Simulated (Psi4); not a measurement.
# CdF2 (SMILES [F][Cd][F]) at revPBE/def2-TZVP (core potential)

Aim: the vertical ionisation energy of CdF2 at revPBE/def2-TZVP (core potential), from 2 runs. 

The results are computed with Psi4 1.11.

3 further runs of the same task are left out: 3 that didn't finish.

**1. The structure to begin with**

CdF2: 3 atoms, total charge 0, spin state singlet. As SMILES, `[F][Cd][F]`. Geometry: a GFN1-xTB relaxation, a rough one for these elements and not checked as a minimum.

Bond lengths: Cd1–F2 1.843 Å, Cd1–F3 1.842 Å. Angles: F2–Cd1–F3 178.8°.

**2. Energy and gradient at revPBE/def2-TZVP (core potential)**

Input file job.dat:

```
memory 1.6 GB

molecule m {
  0 1
  Cd    -0.011520    -0.006620    -0.000540
  F     -0.010940    -0.017380     1.842440
  F      0.022460     0.024010    -1.841900
  symmetry c1
}

set basis def2-TZVP
set puream true
set e_convergence 1e-09
set d_convergence 1e-08
set scf_type pk
set dft_radial_points 99
set dft_spherical_points 590

result, w = gradient("revpbe", return_wfn=True)
print_variables()
```

On the command line:

```console
psi4 -n 1 job.dat job.out
```

job.out:

```text
[...]
    !!!  WARNING: ECP capability is in beta. Please check occupations closely.  !!!
[...]
  Running in c1 symmetry.
[...]
  Nuclear repulsion =  115.028609430506620
[...]
  Multiplicity = 1
[...]
  Nalpha       = 19
  Nbeta        = 19
[...]
    Number of basis functions: 102
[...]
   @RKS iter   1:  -367.32747823264151   -6.16096e-01   7.89400e-03 DIIS/ADIIS
[...]
   @RKS iter  11:  -367.54489939753370   -7.70797e-11   5.76648e-09 DIIS
[...]
    Orbital Energies [Eh]
    ---------------------
    Doubly Occupied:
       1A    -24.220000     2A    -24.219847     3A     -4.033326
       4A     -2.583193     5A     -2.583192     6A     -2.582175
       7A     -1.031193     8A     -1.016108     9A     -0.527964
      10A     -0.509825    11A     -0.509819    12A     -0.498480
      13A     -0.498480    14A     -0.351361    15A     -0.336148
      16A     -0.324311    17A     -0.324288    18A     -0.296260
      19A     -0.296253
[...]
  @RKS Final Energy:  -367.54489939753370
   => Energetics <=
    Nuclear Repulsion Energy =            115.0286094305066200
    One-Electron Energy =                -805.7608791172149267
    Two-Electron Energy =                 359.6186120420774159
    DFT Exchange-Correlation Energy =     -36.4312417529028423
    Empirical Dispersion Energy =           0.0000000000000000
    VV10 Nonlocal Energy =                  0.0000000000000000
    Total Energy =                       -367.5448993975336975
[...]
 Multipole Moments:
 ------------------------------------------------------------------------------------
     Multipole            Electronic (a.u.)      Nuclear  (a.u.)        Total (a.u.)
 ------------------------------------------------------------------------------------
 L = 1.  Multiply by 2.5417464519 to convert [e a0] to [Debye]
 Dipole X            :          0.3515792           -0.3199634            0.0316159
 Dipole Y            :         -0.0151697            0.0130026           -0.0021671
 Dipole Z            :         -0.0000000            0.0000000           -0.0000000
 Magnitude           :                                                    0.0316900
[...]
  -Total Gradient:
     Atom            X                  Y                   Z
    ------   -----------------  -----------------  -----------------
       1       -0.000052050966    -0.000686196807    -0.000000000005
       2       -0.000651370312    -0.049745809256    -0.000000000085
       3        0.000704389206     0.050431956063     0.000000000090
[...]
```

Run time: 11 s. Hardware: 1 thread of AMD EPYC 9R45 (Zen 5), shared host; peak memory 0.6 GiB.

**3. The doublet cation, same level**

Input file job.inp:

```
memory 1600 mb

molecule {
  1 2
  Cd    -0.011520    -0.006620    -0.000540
  F     -0.010940    -0.017380     1.842440
  F      0.022460     0.024010    -1.841900
  symmetry c1
  no_reorient
  no_com
}

set basis def2-TZVP
set reference uks
set puream true
set e_convergence 1e-09
set d_convergence 1e-08
set scf_type pk
set dft_radial_points 99
set dft_spherical_points 590
set maxiter 200

gradient('revpbe')
print_variables()
```

On the command line:

```console
psi4 -i job.inp -o job.out -n 1
```

job.out:

```text
[...]
    !!!  WARNING: ECP capability is in beta. Please check occupations closely.  !!!
[...]
  Running in c1 symmetry.
[...]
  Nuclear repulsion =  115.028609430506620
[...]
  Multiplicity = 2
[...]
  Nalpha       = 19
  Nbeta        = 18
[...]
    Number of basis functions: 102
[...]
   @UKS iter   1:  -366.87101861850647   -2.60279e-01   7.22506e-03 ADIIS/DIIS
[...]
   @UKS iter 156:  -367.10249899934587   -4.20641e-12   3.89131e-09 DIIS
[...]
   @S^2 Observed:                7.531253771E-01
[...]
    Orbital Energies [Eh]
    ---------------------
    Alpha Occupied:
       1A    -24.572454     2A    -24.572364     3A     -4.327072
       4A     -2.879078     5A     -2.878817     6A     -2.871044
       7A     -1.367653     8A     -1.353953     9A     -0.828668
      10A     -0.811404    11A     -0.800447    12A     -0.784136
      13A     -0.784106    14A     -0.677766    15A     -0.667483
      16A     -0.649462    17A     -0.637344    18A     -0.629089
      19A     -0.610998
    Alpha Virtual:
      20A     -0.359682    21A     -0.255250    22A     -0.249915
      23A     -0.152243    24A     -0.083067    25A     -0.003844
[...]
  @UKS Final Energy:  -367.10249899934587
   => Energetics <=
    Nuclear Repulsion Energy =            115.0286094305066200
    One-Electron Energy =                -794.0786097993034218
    Two-Electron Energy =                 348.0100069508669094
    DFT Exchange-Correlation Energy =     -36.0625055814159978
    Empirical Dispersion Energy =           0.0000000000000000
    VV10 Nonlocal Energy =                  0.0000000000000000
    Total Energy =                       -367.1024989993458689
[...]
 Multipole Moments:
 ------------------------------------------------------------------------------------
     Multipole            Electronic (a.u.)      Nuclear  (a.u.)        Total (a.u.)
 ------------------------------------------------------------------------------------
 L = 1.  Multiply by 2.5417464519 to convert [e a0] to [Debye]
 Dipole X            :          0.2082019           -0.2394661           -0.0312642
 Dipole Y            :          0.1194638           -0.1374398           -0.0179760
 Dipole Z            :          0.0109627           -0.0112250           -0.0002622
 Magnitude           :                                                    0.0360646
[...]
  -Total Gradient:
     Atom            X                  Y                   Z
    ------   -----------------  -----------------  -----------------
       1        0.000309788104     0.000181851066    -0.000610515839
       2        0.000375119039     0.000563828859    -0.057819829192
       3       -0.000684576986    -0.000745489774     0.058430293035
[...]
```

Wall time 86 s (1 thread of AMD EPYC 9R45 (Zen 5), shared host); peak memory 0.6 GiB.

**4. What came out**

At revPBE/def2-TZVP (core potential):

| quantity | value |
| --- | --- |
| singlet CdF2: total energy | -367.54490 Eh |
| singlet CdF2: dipole moment | 0.08 D |
| singlet CdF2: HOMO energy | -8.06 eV |
| singlet CdF2: LUMO energy | -2.69 eV |
| singlet CdF2: HOMO–LUMO gap | 5.37 eV |
| singlet CdF2: largest force on an atom | 2.594 eV/Å |
| doublet cation: total energy | -367.10250 Eh |
| doublet cation: HOMO energy (highest over α and β) | -16.30 eV |
| doublet cation: LUMO energy (lowest over α and β) | -16.06 eV |
| doublet cation: ⟨S²⟩ | 0.753 |
| doublet cation: largest force on an atom | 3.005 eV/Å |
| vertical ionisation energy (to the doublet cation) | 12.038 eV |

What this shows: Removing an electron at fixed nuclei costs 12.04 eV (278 kcal/mol). The largest force (singlet CdF2) is 2.59 eV/Å: the shape isn't a stationary point for this species at this level. −ε(HOMO) before ionisation, 8.06 eV, is 3.98 eV below this ionisation energy.
